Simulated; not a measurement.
# Al7InN8: band edges up the ladder, part 3 of 4

Aim: the gap, band edges and levels at named points of Al7InN8.

DFT PBEsol, scalar-relativistic, plane waves, PAW. Earlier steps stand in the parts before.

**4. Full relaxation**

Contents of input.yaml:

```yaml
crystal:
  lattice:
    - [0.0, 0.0, -5.0860032648]
    - [3.1631047318, 5.4786581051, 0.0]
    - [3.1631047318, -5.4786581051, 0.0]
  atoms:
    - { symbol: In, position: [-0.0017981906, 0.1666666667, 0.3333333333] }
    - { symbol: Al, position: [0.0015438153, 0.167139891, 0.8335699455] }
    - { symbol: Al, position: [0.0015438153, 0.6664300545, 0.332860109] }
    - { symbol: Al, position: [0.0015438153, 0.6664300545, 0.8335699455] }
    - { symbol: Al, position: [0.4986706446, 0.3369988531, 0.6739977062] }
    - { symbol: Al, position: [0.4986706446, 0.3369988531, 0.1630011469] }
    - { symbol: Al, position: [0.5025721676, 0.8333333333, 0.6666666667] }
    - { symbol: Al, position: [0.4986706446, 0.8260022938, 0.1630011469] }
    - { symbol: "N", position: [0.5767518877, 0.1666666667, 0.3333333333] }
    - { symbol: "N", position: [0.6244639264, 0.1652311957, 0.8326155978] }
    - { symbol: "N", position: [0.6244639264, 0.6673844022, 0.3347688043] }
    - { symbol: "N", position: [0.6244639264, 0.6673844022, 0.8326155978] }
    - { symbol: "N", position: [0.1287572964, 0.3472892789, 0.6945785579] }
    - { symbol: "N", position: [0.1287572964, 0.3472892789, 0.1527107211] }
    - { symbol: "N", position: [0.1221670873, 0.8333333333, 0.6666666667] }
    - { symbol: "N", position: [0.1287572964, 0.8054214421, 0.1527107211] }
basis:
  ecutwfc: 420
kpoints:
  mp_grid: { grid: [6, 6, 6] }
hamiltonian:
  xc: pbesol
scf:
  occupations: { method: gaussian, width: 0.02 }
output:
  forces: true
  stress: true
  eigenvalues: true
relax:
  adjacent_minimum: "off"
  f_tol: 0.005
  max_steps: 80
  cell: { stress_tol: 0.05 }
```

Launch:

```console
$ dft run input.yaml --threads 4 --pin off --max-ram 10240MiB --backend cpu --events-out ev --progress --plain --runs-dir out
```

Log:

```text
Warning: RAYON_NUM_THREADS=4 ignored (pool sized by the plan → 4); use --threads N
Engine: dft, x86_64-unknown-linux-gnu
Pseudopotentials: kind: paw
Pseudopotential: In, paw, valence charge 13, recommended cutoff 420 eV (normal), In.paw
Pseudopotential: Al, paw, valence charge 3, recommended cutoff 420 eV (normal), Al.paw
Pseudopotential: N, paw, valence charge 5, recommended cutoff 420 eV (normal), N.paw
Functional definition: PBEsol
  exchange = pbesol_x
  correlation = pbesol_c
Crystal: 16 atoms, lattice volume = 176.276 Å³
Basis set: ecut = 420 eV, 3461 PW (Γ), exchange–correlation on 72×90×90 points (8 copies of the dense FFT grid, shifted against one another)
Bands: 53, of which v1, the nominal top of the filled ones, is band 37 counted from 1 (36 counted from 0)
Symmetry: 6 space group operations
Space group: P3m1 (ITA 156), of the structure as read, at distance tolerance 5.6e-5 Å
k-points: 34 of 216 (time reversal used)
Non-local potential: In, projectors of the file, l = 0: 2, l = 1: 2, l = 2: 2, l = 3: 2
Non-local potential: Al, projectors of the file, l = 0: 2, l = 1: 2, l = 2: 1
Non-local potential: N, projectors of the file, l = 0: 2, l = 1: 2, l = 2: 1
PAW form: soft (Blöchl's): semilocal exchange-correlation on the pseudo side does not see the compensation charge
PAW frozen core: In, regenerated for the run's functional, and the local potential with it (the file was generated under x = pbe(κ = 0.804, μ = 0.2195149727645171), c = pbe(β = 0.06672455060314922))
PAW frozen core: Al, regenerated for the run's functional, and the local potential with it (the file was generated under x = pbe(κ = 0.804, μ = 0.2195149727645171), c = pbe(β = 0.06672455060314922))
PAW frozen core: N, regenerated for the run's functional, and the local potential with it (the file was generated under x = pbe(κ = 0.804, μ = 0.2195149727645171), c = pbe(β = 0.06672455060314922))
PAW one-centre angular grid: In, 590 points (default); XC on 64 Gauss nodes
PAW one-centre angular grid: Al, 110 points (default); XC on 64 Gauss nodes
PAW one-centre angular grid: N, 110 points (default); XC on 64 Gauss nodes
Initial density: superposition of atomic densities (neutral atoms: chi_scale 0, normalization atom), corrected by the library's trained network
Initial wavefunctions: pseudopotential atomic-orbital guess
Functional: x = pbesol(κ = 0.804, μ = 0.12345679012345678), c = pbesol(β = 0.046)
SCF iter   1: F=—  HF=-12245.137786 eV  |F-HF|=—  |Δ(HF+E_count)|=         —  Δρ=1.12e-2  dr2=2.38e-1  ethr=1.77e-3  ⟨swp⟩=6.7  Hψ=8309  notcnv=0  defer=116
preconditioner: auto → Resta (q_TF=auto, 2.361 Å⁻¹)  ε∞=4.2  [insulator: Δε(μ)=3.051 eV  Ē_g=13.520 eV  σ=0.020 eV  W_gap=1.00  n_scr=44 (ndim 8)  ℏωp=24.1 eV  f_vac=0.000  D(μ)=0.00/eV (n_scr^D=0)  ε∞_Penn≈4.2]
SCF iter   2: F=—  HF=-12245.069452 eV  |F-HF|=—  |Δ(HF+E_count)|=   6.83e-2  Δρ=1.87e-3  dr2=5.27e-3  ethr=3.22e-4  ⟨swp⟩=2.2  Hψ=3080  notcnv=0  defer=299
SCF iter   3: F=—  HF=-12245.068477 eV  |F-HF|=—  |Δ(HF+E_count)|=   9.75e-4  Δρ=9.44e-4  dr2=1.56e-3  ethr=7.13e-6  ⟨swp⟩=2.0  Hψ=1856  notcnv=0  defer=299
SCF iter   4: F=—  HF=-12245.068195 eV  |F-HF|=—  |Δ(HF+E_count)|=   2.82e-4  Δρ=2.51e-4  dr2=1.17e-4  ethr=2.10e-6  ⟨swp⟩=2.5  Hψ=2640  notcnv=0  defer=299
SCF iter   5: F=—  HF=-12245.068179 eV  |F-HF|=—  |Δ(HF+E_count)|=   1.67e-5  Δρ=1.03e-4  dr2=2.05e-5  ethr=1.58e-7  ⟨swp⟩=2.0  Hψ=2637  notcnv=0  defer=299
SCF iter   6: F=—  HF=-12245.067620 eV  |F-HF|=—  |Δ(HF+E_count)|=   5.59e-4  Δρ=2.96e-5  dr2=1.51e-6  ethr=2.77e-8  ⟨swp⟩=2.4  Hψ=2477  notcnv=0  defer=299
SCF iter   7: F=-12245.067620 eV  HF=-12245.067620 eV  |F-HF|=3.15e-9  |Δ(HF+E_count)|=   1.41e-7  Δρ=5.56e-6  dr2=5.90e-8  ethr=1.35e-10  ⟨swp⟩=12.3  Hψ=10247  notcnv=0
SCF 1 converged in 7 iterations: F = -12245.067620 eV  dr2 = 5.90e-8
relax step   1: F+E_penalty+E_count = -12245.06761978 eV  Δ(F+E_penalty+E_count) = +0.000e0 eV  max|allowed force component| = 2.920e-2 eV/Å  Δτ_max = 0.0000 Å  P = +0.078 GPa  Ω = 176.276 Å³  (7 SCF iters, dr2 threshold 1.00e-7 eV, accepted)
Crystal: 16 atoms, lattice volume = 176.313 Å³
Initial density: handed on by an earlier stage of this run
Initial wavefunctions: those handed on with the density
iter 1 solved again at ethr=2.95e-8 eV; its pass at ethr=3.10e-3 eV (dr2=2.18e-5 eV) is discarded
SCF iter   1: F=—  HF=-12245.068148 eV  |F-HF|=—  |Δ(HF+E_count)|=         —  Δρ=1.28e-4  dr2=2.33e-5  ethr=2.95e-8  ⟨swp⟩=2.4  Hψ=6699  notcnv=0
preconditioner: auto → Resta (q_TF=auto, 2.361 Å⁻¹)  ε∞=4.1  [insulator: Δε(μ)=3.112 eV  Ē_g=13.577 eV  σ=0.020 eV  W_gap=1.00  n_scr=44 (ndim 8)  ℏωp=24.1 eV  f_vac=0.000  D(μ)=0.00/eV (n_scr^D=0)  ε∞_Penn≈4.1]
SCF iter   2: F=—  HF=-12245.067613 eV  |F-HF|=—  |Δ(HF+E_count)|=   5.35e-4  Δρ=4.97e-5  dr2=4.05e-6  ethr=2.95e-8  ⟨swp⟩=2.0  Hψ=2878  notcnv=0
SCF iter   3: F=—  HF=-12245.067612 eV  |F-HF|=—  |Δ(HF+E_count)|=   1.03e-6  Δρ=2.14e-5  dr2=7.71e-7  ethr=5.47e-9  ⟨swp⟩=2.3  Hψ=2858  notcnv=0
SCF iter   4: F=—  HF=-12245.067612 eV  |F-HF|=—  |Δ(HF+E_count)|=   1.69e-7  Δρ=5.09e-6  dr2=6.31e-8  ethr=1.04e-9  ⟨swp⟩=2.0  Hψ=2715  notcnv=0
SCF iter   5: F=-12245.067612 eV  HF=-12245.067612 eV  |F-HF|=5.08e-9  |Δ(HF+E_count)|=   9.64e-9  Δρ=2.10e-6  dr2=8.43e-9  ethr=7.20e-11  ⟨swp⟩=7.7  Hψ=6718  notcnv=0
SCF 2 converged in 5 iterations: F = -12245.067612 eV  dr2 = 8.43e-9
relax step   2: F+E_penalty+E_count = -12245.06761224 eV  Δ(F+E_penalty+E_count) = +7.540e-6 eV  max|allowed force component| = 1.474e-2 eV/Å  Δτ_max = 0.0013 Å  P = +0.040 GPa  Ω = 176.313 Å³  energy of the carried Pulay correction = -1.126e-4 eV  (5 SCF iters, dr2 threshold 5.33e-8 eV, accepted)
Crystal: 16 atoms, lattice volume = 176.350 Å³
iter 1 solved again at ethr=1.22e-8 eV; its pass at ethr=3.10e-3 eV (dr2=9.01e-6 eV) is discarded
SCF iter   1: F=—  HF=-12245.068046 eV  |F-HF|=—  |Δ(HF+E_count)|=         —  Δρ=6.48e-5  dr2=9.69e-6  ethr=1.22e-8  ⟨swp⟩=1.8  Hψ=5074  notcnv=0
preconditioner: auto → Resta (q_TF=auto, 2.361 Å⁻¹)  ε∞=4.1  [insulator: Δε(μ)=3.112 eV  Ē_g=13.576 eV  σ=0.020 eV  W_gap=1.00  n_scr=44 (ndim 8)  ℏωp=24.1 eV  f_vac=0.000  D(μ)=0.00/eV (n_scr^D=0)  ε∞_Penn≈4.1]
SCF iter   2: F=—  HF=-12245.067516 eV  |F-HF|=—  |Δ(HF+E_count)|=   5.30e-4  Δρ=2.22e-5  dr2=1.18e-6  ethr=1.22e-8  ⟨swp⟩=2.3  Hψ=2623  notcnv=0
SCF iter   3: F=—  HF=-12245.067516 eV  |F-HF|=—  |Δ(HF+E_count)|=   3.10e-7  Δρ=9.20e-6  dr2=1.68e-7  ethr=1.60e-9  ⟨swp⟩=2.6  Hψ=2603  notcnv=0
SCF iter   4: F=—  HF=-12245.067516 eV  |F-HF|=—  |Δ(HF+E_count)|=   3.10e-8  Δρ=2.91e-6  dr2=2.38e-8  ethr=2.27e-10  ⟨swp⟩=2.1  Hψ=2558  notcnv=0
SCF iter   5: F=-12245.067516 eV  HF=-12245.067516 eV  |F-HF|=1.90e-9  |Δ(HF+E_count)|=   3.34e-9  Δρ=1.40e-6  dr2=3.89e-9  ethr=1.83e-11  ⟨swp⟩=5.2  Hψ=5519  notcnv=0
SCF 3 converged in 5 iterations: F = -12245.067516 eV  dr2 = 3.89e-9
relax step   3: F+E_penalty+E_count = -12245.06751585 eV  Δ(F+E_penalty+E_count) = +9.640e-5 eV  max|allowed force component| = 4.021e-3 eV/Å  Δτ_max = 0.0006 Å  P = -0.001 GPa  Ω = 176.350 Å³  energy of the carried Pulay correction = -2.295e-4 eV  (5 SCF iters, dr2 threshold 1.36e-8 eV, accepted)
Initial wavefunctions: pseudopotential atomic-orbital guess (no wavefunctions were taken with the density)
iter 1 solved again at ethr=6.21e-8 eV; its pass at ethr=3.10e-3 eV (dr2=4.59e-5 eV) is discarded
SCF iter   1: F=—  HF=-12245.068375 eV  |F-HF|=—  |Δ(HF+E_count)|=         —  Δρ=7.11e-6  dr2=4.25e-8  ethr=6.21e-8  ⟨swp⟩=5.2  Hψ=13628  notcnv=0
SCF iter   2: F=—  HF=-12245.067818 eV  |F-HF|=—  |Δ(HF+E_count)|=   5.57e-4  Δρ=3.57e-6  dr2=1.45e-8  ethr=5.74e-11  ⟨swp⟩=3.0  Hψ=3723  notcnv=0
SCF iter   3: F=—  HF=-12245.067818 eV  |F-HF|=—  |Δ(HF+E_count)|=   1.28e-9  Δρ=2.16e-6  dr2=4.08e-9  ethr=1.96e-11  ⟨swp⟩=2.0  Hψ=2612  notcnv=0
SCF iter   4: F=—  HF=-12245.067818 eV  |F-HF|=—  |Δ(HF+E_count)|=  8.46e-10  Δρ=4.96e-7  dr2=3.25e-10  ethr=5.52e-12  ⟨swp⟩=2.1  Hψ=2882  notcnv=0
SCF iter   5: F=-12245.067818 eV  HF=-12245.067818 eV  |F-HF|=1.27e-11  |Δ(HF+E_count)|=  3.64e-12  Δρ=1.64e-7  dr2=3.23e-11  ethr=1.00e-12  ⟨swp⟩=6.5  Hψ=6395  notcnv=0
SCF 4 converged in 5 iterations: F = -12245.067818 eV  dr2 = 3.23e-11
relax step   4: F+E_penalty+E_count = -12245.06781840 eV  Δ(F+E_penalty+E_count) = -3.026e-4 eV  max|allowed force component| = 4.017e-3 eV/Å  Δτ_max = 0.0000 Å  P = +0.001 GPa  Ω = 176.350 Å³  stress off target by 1.94e-2 GPa  SCF on the basis re-selected at this cell (its energy is not comparable with the rows above)  (5 SCF iters)
basis re-selected at this cell: Δ(F+E_penalty+E_count) = -3.026e-4 eV, ΔP = +0.002 GPa vs the last step (what re-selecting the basis moved, of the pressure what is left beyond the Pulay correction that the steps carried, after the strain that the cell walked since its last selection, with what the two solves' SCF thresholds leave and, on support functions, any second-order correction that the steps lacked; it is no measure of the basis error at this ecutwfc). This SCF's stress stands 1.94e-2 GPa from its target on what of the cell is left free (relax.cell.stress_tol is 5.00e-2 GPa) and its largest allowed force component is 4.02e-3 eV/Å (relax.f_tol is 5.00e-3 eV/Å): within both
SCF converged after 5 iterations
Free energy (F): -12245.067818 eV
Harris-Foulkes:  -12245.067818 eV  (|F-HF|=1.27e-11)
Internal energy: -12245.067818 eV  (E = F + TS)
E sigma→0 (E₀):  -12245.067818 eV
Fermi energy:    9.099561 eV
--- Per-component energies (eV) ---
  E_band       = 94.703701
  E_kinetic    = 1483.617824
  E_local      = -3130.007114  (includes V_loc(G=0)·N_el)
  E_nonlocal   = 805.220501
  E_hartree    = 1175.841609
  E_xc         = -976.628826
  E_vxc        = -926.861033  (∫ρ·V_xc dr)
  E_paw        = -8253.070899  (= ΣΔE_a)
  E_vpaw       = -488.950396  (= ΣTr[D̂ρ^β])
  E_aug_tail   = 0.000776  (compensation charges beyond the density's cutoff)
  E_ewald      = -3350.636355
  E_core_change = 0.594666  (= ΣΔE_core)
  E_smearing   = -0.000000  (= −TS)
  E_closure    = -0.000000  (closes the sum)
  Σ components = -12245.067818   (vs F -12245.067818, Δ=0.00e0)
--- Forces (eV/Å), atoms counted from 1 ---
  atom   1  In     0.00000000     0.00000000    -0.00223839
  atom   2  Al    -0.00033202    -0.00019169    -0.00107887
  atom   3  Al     0.00033202    -0.00019169    -0.00107887
  atom   4  Al     0.00000000     0.00038339    -0.00107887
  atom   5  Al    -0.00051105     0.00029505    -0.00109206
  atom   6  Al    -0.00000000    -0.00059010    -0.00109206
  atom   7  Al    -0.00000000     0.00000000    -0.00401368
  atom   8  Al     0.00051105     0.00029505    -0.00109206
  atom   9  N      0.00000000     0.00000000     0.00305057
  atom  10  N     -0.00126643    -0.00073117     0.00071544
  atom  11  N      0.00126643    -0.00073117     0.00071544
  atom  12  N      0.00000000     0.00146234     0.00071544
  atom  13  N      0.00006866    -0.00003964     0.00122397
  atom  14  N      0.00000000     0.00007928     0.00122397
  atom  15  N     -0.00000000    -0.00000000     0.00394783
  atom  16  N     -0.00006866    -0.00003964     0.00122397
  max |Σ_I F_I| component: 5.18e-5 eV/Å
--- Stress (GPa, compression-positive) ---
       -0.008223      -0.000000      -0.000000
       -0.000000      -0.008223      -0.000000
       -0.000000      -0.000000       0.019359
  P = ⅓ Tr σ = 0.0010 GPa (0.010 kbar)
--- Band table (eV; the first three rows and the last of 34) ---
  k-point 0: bands = ["-7.5619", "-6.4031", "-6.3933", "-6.3933", "-5.6182", "-5.2761", "-5.2761", "-5.1939", "-4.9828", "-4.9828", "-3.9881", "-3.9881", "-3.8664", "1.4896", "2.0476", "2.0476", "2.0908", "3.1790", "3.3514", "3.3514", "4.0952", "4.0952", "4.2167", "5.3008", "5.3474", "5.3474", "5.5971", "5.7454", "5.7454", "6.5742", "6.5742", "6.6453", "6.8966", "6.8966", "7.4074", "7.5435", "7.5435", "10.6555", "12.8868", "12.9301", "12.9301", "12.9941", "12.9941", "13.2020", "13.6458", "14.3113", "15.2515", "15.2515", "16.9405", "16.9405", "17.2943", "17.5609", "17.7630"]
  k-point 1: bands = ["-7.4848", "-6.4806", "-6.3899", "-6.3482", "-5.6923", "-5.3888", "-5.2932", "-5.1080", "-4.9864", "-4.9822", "-4.0971", "-3.9763", "-3.7712", "1.5912", "2.1811", "2.1954", "2.3123", "3.2949", "3.4222", "3.5197", "3.7866", "4.0608", "4.1355", "5.0747", "5.1181", "5.4103", "5.7126", "5.8046", "5.9995", "6.2339", "6.4106", "6.5602", "6.5741", "6.8694", "7.1011", "7.3881", "7.5186", "11.0872", "12.9310", "12.9748", "13.0729", "13.3004", "13.3665", "13.5569", "13.8839", "14.4412", "15.2730", "15.3709", "16.8263", "16.9595", "17.0593", "17.4560", "17.6850"]
  k-point 2: bands = ["-7.2733", "-6.6267", "-6.3828", "-6.3267", "-5.8930", "-5.4446", "-5.3272", "-5.0633", "-4.9925", "-4.9586", "-4.1948", "-3.9542", "-3.7091", "1.8894", "2.5429", "2.5563", "2.9302", "3.0953", "3.4798", "3.5175", "3.9747", "3.9963", "4.2304", "4.6493", "4.6605", "5.2205", "5.5877", "5.8578", "5.9091", "5.9422", "6.0046", "6.2926", "6.3406", "6.5846", "6.9080", "7.2549", "7.4455", "11.8897", "12.9094", "12.9909", "13.3746", "13.7639", "14.2182", "14.2654", "14.6019", "14.8771", "15.3975", "15.6117", "16.3360", "16.5843", "16.8964", "17.0452", "17.5654"]
  k-point 33: bands = ["-6.7162", "-6.4464", "-6.3638", "-5.9022", "-5.8908", "-5.7720", "-5.6693", "-5.2096", "-4.9854", "-4.9819", "-4.5178", "-4.4968", "-3.9615", "2.4739", "2.6997", "2.8784", "3.1858", "3.2699", "3.3014", "3.5263", "3.5474", "3.7061", "3.8855", "5.5349", "5.5365", "5.5830", "5.6333", "5.8328", "5.8684", "5.9812", "6.1725", "6.2224", "6.2856", "6.2979", "6.4298", "6.5925", "7.2229", "12.7863", "13.4547", "13.6579", "13.8583", "13.9108", "14.0573", "14.6169", "14.7585", "14.7804", "14.9646", "15.6547", "16.0680", "16.3200", "16.3642", "16.6569", "17.0641"]
--- Relaxed structure (3 steps of the walk, 3 accepted, 1 SCFs on fresh bases) ---
  F+E_penalty+E_count = -12245.06781840 eV   max|allowed force component| = 4.017e-3 eV/Å   (the final SCF, on the basis selected at the relaxed cell)
  cell:  # Å, volume = 176.3505 Å³
    - [-7.279045120437483e-36, 1.4558090240874965e-35, -5.085502628020002]
    - [3.163924148506671, 5.480077376507652, -1.1155009951041265e-35]
    - [3.163924148506671, -5.480077376507652, 2.0209027758190543e-35]
  atoms:
    - { symbol: In, position: [-0.0016006573096152075, 0.16666666666666669, 0.33333333333333326] }
    - { symbol: Al, position: [0.00153181013863381, 0.1671433186619875, 0.8335716593309936] }
    - { symbol: Al, position: [0.00153181013863381, 0.6664283406690062, 0.3328566813380125] }
    - { symbol: Al, position: [0.00153181013863381, 0.6664283406690062, 0.8335716593309938] }
    - { symbol: Al, position: [0.4986540888005703, 0.3368942445274864, 0.6737884890549727] }
    - { symbol: Al, position: [0.4986540888005703, 0.3368942445274863, 0.16310575547251366] }
    - { symbol: Al, position: [0.5029517140779428, 0.8333333333333334, 0.6666666666666666] }
    - { symbol: Al, position: [0.4986540888005703, 0.8262115109450272, 0.16310575547251366] }
    - { symbol: N, position: [0.5769175211364977, 0.16666666666666669, 0.33333333333333326] }
    - { symbol: N, position: [0.6243917446805308, 0.16527667584394357, 0.8326383379219717] }
    - { symbol: N, position: [0.6243917446805308, 0.6673616620780282, 0.33472332415605643] }
    - { symbol: N, position: [0.6243917446805308, 0.6673616620780282, 0.8326383379219718] }
    - { symbol: N, position: [0.12859025751666694, 0.3472774379228074, 0.6945548758456148] }
    - { symbol: N, position: [0.12859025751666694, 0.34727743792280735, 0.1527225620771926] }
    - { symbol: N, position: [0.1222277187859677, 0.8333333333333334, 0.6666666666666666] }
    - { symbol: N, position: [0.12859025751666694, 0.8054451241543852, 0.15272256207719254] }
```

Wall time 54 s (4 threads of Intel Xeon at 2.50GHz (Skylake/Cascade Lake), shared host); peak memory 0.7 GiB.

Relaxation path:

```csv
step,E - E(step 1) (eV/cell),largest force component (eV/Å),pressure (GPa),volume (Å³)
1,0.0000,0.0292,0.08,176.28
2,0.0000,0.0147,0.04,176.31
3,0.0001,0.0040,0.00,176.35
4,-0.0002,0.0040,0.00,176.35
```

Step 1 is the start. Step 4 repeats the geometry before it on a plane-wave basis chosen anew for that cell, so its energy need not be comparable with the rows above.

|  | before | after | change |
| --- | --- | --- | --- |
| a (Å) | 5.086 | 5.086 | 0.0 % |
| b (Å) | 6.326 | 6.328 | 0.0 % |
| c (Å) | 6.326 | 6.328 | 0.0 % |
| volume (Å³/atom) | 11.02 | 11.02 | 0.0 % |
| shortest distance (Å) | 1.869 | 1.869 | 0.0 % |
| space group (0.01 Å) | P3m1 | P3m1 | same |

Forces and stress were held to the start's 6 operations: a distortion of lower symmetry was not tested.

**5. Band edges over the whole zone**

Contents of input.yaml:

```yaml
crystal:
  lattice:
    - [0.0, 0.0, -5.085502628]
    - [3.1639241485, 5.4800773765, 0.0]
    - [3.1639241485, -5.4800773765, 0.0]
  atoms:
    - { symbol: In, position: [-0.0016006573, 0.1666666667, 0.3333333333] }
    - { symbol: Al, position: [0.0015318101, 0.1671433187, 0.8335716593] }
    - { symbol: Al, position: [0.0015318101, 0.6664283407, 0.3328566813] }
    - { symbol: Al, position: [0.0015318101, 0.6664283407, 0.8335716593] }
    - { symbol: Al, position: [0.4986540888, 0.3368942445, 0.6737884891] }
    - { symbol: Al, position: [0.4986540888, 0.3368942445, 0.1631057555] }
    - { symbol: Al, position: [0.5029517141, 0.8333333333, 0.6666666667] }
    - { symbol: Al, position: [0.4986540888, 0.8262115109, 0.1631057555] }
    - { symbol: "N", position: [0.5769175211, 0.1666666667, 0.3333333333] }
    - { symbol: "N", position: [0.6243917447, 0.1652766758, 0.8326383379] }
    - { symbol: "N", position: [0.6243917447, 0.6673616621, 0.3347233242] }
    - { symbol: "N", position: [0.6243917447, 0.6673616621, 0.8326383379] }
    - { symbol: "N", position: [0.1285902575, 0.3472774379, 0.6945548758] }
    - { symbol: "N", position: [0.1285902575, 0.3472774379, 0.1527225621] }
    - { symbol: "N", position: [0.1222277188, 0.8333333333, 0.6666666667] }
    - { symbol: "N", position: [0.1285902575, 0.8054451242, 0.1527225621] }
basis:
  ecutwfc: 420
kpoints:
  mp_grid: { grid: [6, 6, 6] }
  band_path: { path: [VBM, CBM], npoints: 2 }
hamiltonian:
  xc: pbesol
scf:
  occupations: { method: gaussian, width: 0.02 }
output:
  forces: true
  stress: true
  eigenvalues: true
```

Launch:

```console
$ dft run input.yaml --threads 4 --pin off --max-ram 10240MiB --backend cpu --events-out ev --progress --plain --runs-dir out
```

Log (excerpt; [...] marks lines left out):

```text
Warning: RAYON_NUM_THREADS=4 ignored (pool sized by the plan → 4); use --threads N
[...]
Pseudopotentials: kind: paw
Pseudopotential: In, paw, valence charge 13, recommended cutoff 420 eV (normal), In.paw
Pseudopotential: Al, paw, valence charge 3, recommended cutoff 420 eV (normal), Al.paw
Pseudopotential: N, paw, valence charge 5, recommended cutoff 420 eV (normal), N.paw
Functional definition: PBEsol
[...]
Crystal: 16 atoms, lattice volume = 176.350 Å³
[...]
  atom   5  Al    -0.00049337     0.00028485    -0.00111722
  atom   6  Al    -0.00000000    -0.00056969    -0.00111722
  atom   7  Al    -0.00000000    -0.00000000    -0.00402380
  atom   8  Al     0.00049337     0.00028485    -0.00111722
[...]
--- Stress (GPa, compression-positive) ---
       -0.008152      -0.000000      -0.000000
       -0.000000      -0.008152      -0.000000
       -0.000000      -0.000000       0.019344
  P = ⅓ Tr σ = 0.0010 GPa (0.010 kbar)
--- Band table (eV; the first three rows and the last of 34) ---
[...]
```

Run time: 33 s. Hardware: 4 threads of Intel Xeon at 2.50GHz (Skylake/Cascade Lake), shared host; peak memory 0.68 GiB.

[end of part 3 of 4]
